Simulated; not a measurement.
# Ba: energy and stress against strain

Computed with an electronic-structure code (DFT LDA, scalar-relativistic, plane waves, PAW, unless a step's input says otherwise).

## 1. The structure to begin with

The structure is orthorhombic, space group Cmmm (No. 65). Conventional cell: a = 3.910 Å, b = 7.300 Å, c = 5.700 Å, α = 90.00°, β = 90.00°, γ = 90.00°. Around Ba (site symmetry mmm) lie 6 Ba at 3.91 to 4.14 Å.

As a file:

```cif
data_structure
_symmetry_space_group_name_H-M 'Cmmm'
_symmetry_Int_Tables_number 65
_cell_length_a 3.9100
_cell_length_b 7.3000
_cell_length_c 5.7000
_cell_angle_alpha 90.000
_cell_angle_beta 90.000
_cell_angle_gamma 90.000
_cell_volume 162.70
loop_
_atom_site_label
_atom_site_type_symbol
_atom_site_symmetry_multiplicity
_atom_site_Wyckoff_symbol
_atom_site_fract_x
_atom_site_fract_y
_atom_site_fract_z
_atom_site_occupancy
Ba1 Ba 2 a 0.00000 0.00000 0.00000 1
```

The structure comes from the Crystallography Open Database.

## 2. A first look on a coarse mesh

File input.yaml:

```yaml
crystal:
  lattice:
    - [1.955, -3.65, 0.0]
    - [1.955, 3.65, 0.0]
    - [0.0, 0.0, 5.7]
  atoms:
    - { symbol: Ba, position: [0.0, 0.0, 0.0] }
basis:
  ecutwfc: 420
kpoints:
  mp_grid: { grid: [6, 6, 4] }
hamiltonian:
  xc: lda
scf:
  occupations: { method: gaussian, width: 0.1 }
output:
  forces: true
  stress: true
  eigenvalues: true
```

What time and memory should one allow on 1 thread of an x86-64 CPU, shared host?

About 1.1 s, with a peak of 0.35 GiB.
